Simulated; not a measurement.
# Cr3Co: magnetic states, part 2 of 3

Aim, for Cr3Co: relax the cell, then find which magnetic order is lowest.

DFT PBE, scalar-relativistic, plane waves, PAW for the base; runs at other levels say so in their headings and inputs. The steps go on from the part before. Steps at another level of theory say so in their titles or inputs.

## Step 4: The relaxation

The input, input.yaml:

```yaml
crystal:
  lattice:
    - [3.5649956808, 0.0, 0.0]
    - [0.0, 3.5649956808, 0.0]
    - [0.0, 0.0, 3.5649956808]
  atoms:
    - { symbol: Cr, position: [0.0, 0.5, 0.5] }
    - { symbol: Cr, position: [0.5, 0.0, 0.5] }
    - { symbol: Cr, position: [0.5, 0.5, 0.0] }
    - { symbol: Co, position: [0.0, 0.0, 0.0] }
basis:
  ecutwfc: 420
kpoints:
  mp_grid: { grid: [12, 12, 12] }
hamiltonian:
  xc: pbe
scf:
  occupations: { method: gaussian, width: 0.1 }
output:
  forces: true
  stress: true
  eigenvalues: true
relax:
  adjacent_minimum: "off"
  f_tol: 0.01
  max_steps: 80
  cell: { stress_tol: 0.05 }
```

Launch:

```bash
$ dft run input.yaml --threads 1 --pin off --max-ram 2560MiB --backend cpu --events-out ev --progress --plain --runs-dir out
```

Log, shortened:

```text
Warning: RAYON_NUM_THREADS=1 ignored (pool sized by the plan → 1); use --threads N
[...]
Pseudopotentials: kind: paw
Pseudopotential: Cr, paw, valence charge 14, recommended cutoff 420 eV (normal), Cr.paw
Pseudopotential: Co, paw, valence charge 17, recommended cutoff 420 eV (normal), Co.paw
Functional definition: PBE
[...]
Crystal: 4 atoms, lattice volume = 45.308 Å³
[...]
  cell:  # Å, volume = 45.3270 Å³
    - [3.5654892123628112, 1.6049416203226965e-35, 1.6049416203226965e-35]
    - [1.6049416203226965e-35, 3.5654892123628112, -1.6049416203226965e-35]
    - [1.6049416203226965e-35, -1.6049416203226965e-35, 3.5654892123628112]
  atoms:
    - { symbol: Cr, position: [9.285262559344083e-36, 0.5, 0.5] }
    - { symbol: Cr, position: [0.5, 5.62743185414793e-37, 0.5] }
    - { symbol: Cr, position: [0.5, 0.5, -5.62743185414793e-37] }
    - { symbol: Co, position: [-5.3460602614405335e-36, -1.688229556244379e-36, 1.688229556244379e-36] }
```

Run time: 23 s. Hardware: 1 thread of Arm Neoverse V1, shared host; peak memory 0.41 GiB.

Step by step:

| step | energy from step 1 (eV/cell) | largest force component (eV/Å) | pressure (GPa) | volume (Å³) |
| --- | --- | --- | --- | --- |
| 1 | 0.0000 | 0.0000 | 0.14 | 45.31 |
| 2 | 0.0000 | 0.0000 | 0.03 | 45.33 |
| 3 | 0.0000 | 0.0000 | 0.04 | 45.33 |

Step 1 is the start. Step 3 repeats the geometry before it on a plane-wave basis chosen anew for that cell, so its energy need not be comparable with the rows above.

|  | before | after | change |
| --- | --- | --- | --- |
| a (Å) | 3.565 | 3.565 | 0.0 % |
| b (Å) | 3.565 | 3.565 | 0.0 % |
| c (Å) | 3.565 | 3.565 | 0.0 % |
| volume (Å³/atom) | 11.33 | 11.33 | 0.0 % |
| shortest distance (Å) | 2.521 | 2.521 | 0.0 % |
| space group (0.01 Å) | Pm-3m | Pm-3m | same |

Forces and stress were held to the start's 48 operations: a distortion of lower symmetry was not tested.

## Step 5: Magnetic start: large parallel starting moments

The input, input.yaml:

```yaml
crystal:
  lattice:
    - [3.5654892124, 0.0, 0.0]
    - [0.0, 3.5654892124, 0.0]
    - [0.0, 0.0, 3.5654892124]
  atoms:
    - { symbol: Cr, position: [0.0, 0.5, 0.5], spin: 4.5 }
    - { symbol: Cr, position: [0.5, 0.0, 0.5], spin: 4.5 }
    - { symbol: Cr, position: [0.5, 0.5, 0.0], spin: 4.5 }
    - { symbol: Co, position: [0.0, 0.0, 0.0], spin: 3.5 }
basis:
  ecutwfc: 420
kpoints:
  mp_grid: { grid: [12, 12, 12] }
hamiltonian:
  xc: pbe
scf:
  occupations: { method: gaussian, width: 0.1 }
  lower_state_search: "off"
output:
  forces: true
  stress: true
  eigenvalues: true
  populations: true
magnetization:
  spin_polarized: true
```

Launch:

```bash
$ dft run input.yaml --threads 1 --pin off --max-ram 2560MiB --backend cpu --events-out ev --progress --plain --runs-dir out
```

Log, shortened:

```text
Warning: RAYON_NUM_THREADS=1 ignored (pool sized by the plan → 1); use --threads N
[...]
Pseudopotentials: kind: paw
Pseudopotential: Cr, paw, valence charge 14, recommended cutoff 420 eV (normal), Cr.paw
Pseudopotential: Co, paw, valence charge 17, recommended cutoff 420 eV (normal), Co.paw
Functional definition: PBE
[...]
Crystal: 4 atoms, lattice volume = 45.327 Å³
Basis set: ecut = 420 eV, 895 PW (Γ), exchange–correlation on 48×48×48 points (8 copies of the dense FFT grid, shifted against one another)
[...]
WARN: the starting moments were not kept: the SCF closed with an absolute magnetisation of 1.3e-5 μB, where they sum to 17 μB in size (4 sites). That is at most 0.1 of that sum. Measured as dr2_m measures the in/out step, that magnetisation stands 2.6e-10 eV from none, at or under the [...]
  atom   2  Cr    -0.00000000    -0.00000000     0.00000000
  atom   3  Cr     0.00000000    -0.00000000     0.00000000
  atom   4  Co    -0.00000000    -0.00000000     0.00000000
[...]
--- Stress (GPa, compression-positive) ---
        0.035486       0.000000       0.000000
        0.000000       0.035486       0.000000
        0.000000       0.000000       0.035486
  P = ⅓ Tr σ = 0.0355 GPa (0.355 kbar)
--- Band table (eV; the first three rows and the last of 168) ---
[...]
--- Löwdin populations: 4 sites ---
  site symbol       q [e]    m [muB]
     0     Cr     13.9606     0.0000
     1     Cr     13.9606     0.0000
     2     Cr     13.9606     0.0000
     3     Co     16.6377    -0.0000
  spilling = 0.008143 (of n_electrons = 59.000000)
```

Run time: 48 s. Hardware: 1 thread of Arm Neoverse V1, shared host; peak memory 0.49 GiB.

Result: -3814.6599 eV/atom at zero smearing, pressure 0.04 GPa and no gap on the mesh. The moments have vanished. The log warns that the starting moments were lost.

## Step 6: Start: ferrimagnetic in the cell, signs ++--

input.yaml, as its differences from that of step 5:

```diff
@@ -6,6 +6,6 @@
   atoms:
-    - { symbol: Cr, position: [0.0, 0.5, 0.5], spin: 4.5 }
-    - { symbol: Cr, position: [0.5, 0.0, 0.5], spin: 4.5 }
-    - { symbol: Cr, position: [0.5, 0.5, 0.0], spin: 4.5 }
-    - { symbol: Co, position: [0.0, 0.0, 0.0], spin: 3.5 }
+    - { symbol: Cr, position: [0.0, 0.5, 0.5], spin: 3.0 }
+    - { symbol: Cr, position: [0.5, 0.0, 0.5], spin: 3.0 }
+    - { symbol: Cr, position: [0.5, 0.5, 0.0], spin: -3.0 }
+    - { symbol: Co, position: [0.0, 0.0, 0.0], spin: -2.0 }
 basis:
```

Launch:

```bash
$ dft run input.yaml --threads 1 --pin off --max-ram 2560MiB --backend cpu --events-out ev --progress --plain --runs-dir out
```

Log, shortened:

```text
Warning: RAYON_NUM_THREADS=1 ignored (pool sized by the plan → 1); use --threads N
[...]
Pseudopotentials: kind: paw
Pseudopotential: Cr, paw, valence charge 14, recommended cutoff 420 eV (normal), Cr.paw
Pseudopotential: Co, paw, valence charge 17, recommended cutoff 420 eV (normal), Co.paw
Functional definition: PBE
[...]
Crystal: 4 atoms, lattice volume = 45.327 Å³
Basis set: ecut = 420 eV, 895 PW (Γ), exchange–correlation on 48×48×48 points (8 copies of the dense FFT grid, shifted against one another)
[...]
WARN: the starting moments were not kept: the SCF closed with an absolute magnetisation of 1.6e-5 μB, where they sum to 11 μB in size (4 sites). That is at most 0.1 of that sum. Measured as dr2_m measures the in/out step, that magnetisation stands 1.7e-10 eV from none, at or under the [...]
  atom   2  Cr     0.00000000     0.00000000     0.00000000
  atom   3  Cr     0.00000000     0.00000000     0.00000000
  atom   4  Co     0.00000000     0.00000000     0.00000000
[...]
--- Stress (GPa, compression-positive) ---
        0.035761       0.000000       0.000000
        0.000000       0.035761       0.000000
        0.000000       0.000000       0.035695
  P = ⅓ Tr σ = 0.0357 GPa (0.357 kbar)
--- Band table (eV; the first three rows and the last of 392) ---
[...]
--- Löwdin populations: 4 sites ---
  site symbol       q [e]    m [muB]
     0     Cr     13.9606    -0.0000
     1     Cr     13.9606    -0.0000
     2     Cr     13.9606    -0.0000
     3     Co     16.6377    -0.0000
  spilling = 0.008143 (of n_electrons = 59.000000)
```

Wall time 2.1 min (1 thread of Arm Neoverse V1, shared host); peak memory 0.72 GiB.

Read-out: -3814.6599 eV/atom at zero smearing, pressure 0.04 GPa and no gap on the mesh. The moments have vanished. The log warns that the starting moments were lost.

## Step 7: The magnetic starts in order of energy

All runs keep the base geometry. Signs run over the atoms with starting moments. Energies are extrapolated to zero smearing. The moments by site are integrated in spheres around the atoms, sized by the neighbour distance.

```csv
start,ends,energy above the lowest (meV/atom),site moments (μB),gap on the mesh (eV),pressure (GPa),CPU time
no spin,non-magnetic (imposed),0.00,none,metal,0.0,23 s
large parallel starting moments,non-magnetic,0.00,none over 0.05,metal,0.0,48 s
"ferrimagnetic in the cell, signs ++--",non-magnetic,0.00,none over 0.05,metal,0.0,2.1 min
```

## Step 8: Start: no spin polarisation, with r2SCAN

The input, input.yaml:

```yaml
crystal:
  lattice:
    - [3.5654892124, 0.0, 0.0]
    - [0.0, 3.5654892124, 0.0]
    - [0.0, 0.0, 3.5654892124]
  atoms:
    - { symbol: Cr, position: [0.0, 0.5, 0.5] }
    - { symbol: Cr, position: [0.5, 0.0, 0.5] }
    - { symbol: Cr, position: [0.5, 0.5, 0.0] }
    - { symbol: Co, position: [0.0, 0.0, 0.0] }
basis:
  ecutwfc: 500
kpoints:
  mp_grid: { grid: [12, 12, 12] }
hamiltonian:
  xc: r2scan
scf:
  occupations: { method: gaussian, width: 0.1 }
  lower_state_search: "off"
output:
  forces: true
  stress: true
  eigenvalues: true
```

Launch:

```bash
$ dft run input.yaml --threads 1 --pin off --max-ram 2560MiB --backend cpu --events-out ev --progress --plain --runs-dir out
```

Log, shortened:

```text
Warning: RAYON_NUM_THREADS=1 ignored (pool sized by the plan → 1); use --threads N
[...]
Pseudopotentials: kind: paw
Pseudopotential: Cr, paw, valence charge 14, recommended cutoff 500 eV (meta_gga), Cr.paw
Pseudopotential: Co, paw, valence charge 17, recommended cutoff 500 eV (meta_gga), Co.paw
Functional definition: r2SCAN
[...]
Crystal: 4 atoms, lattice volume = 45.327 Å³
[...]
--- Forces (eV/Å), atoms counted from 1 ---
  atom   1  Cr     0.00000000     0.00000000     0.00000000
  atom   2  Cr    -0.00000000    -0.00000000     0.00000000
  atom   3  Cr     0.00000000    -0.00000000    -0.00000000
  atom   4  Co     0.00000000    -0.00000000    -0.00000000
[...]
--- Stress (GPa, compression-positive) ---
       -6.494431       0.000000       0.000000
        0.000000      -6.494431       0.000000
        0.000000       0.000000      -6.494431
  P = ⅓ Tr σ = -6.4944 GPa (-64.944 kbar)
--- Band table (eV; the first three rows and the last of 84) ---
[...]
```

Wall time 21 s (1 thread of Arm Neoverse V1, shared host); peak memory 0.49 GiB.

Read-out: -3819.4294 eV/atom at zero smearing, pressure -6.49 GPa and no gap on the mesh.

(Part 2 of 3 ends here.)
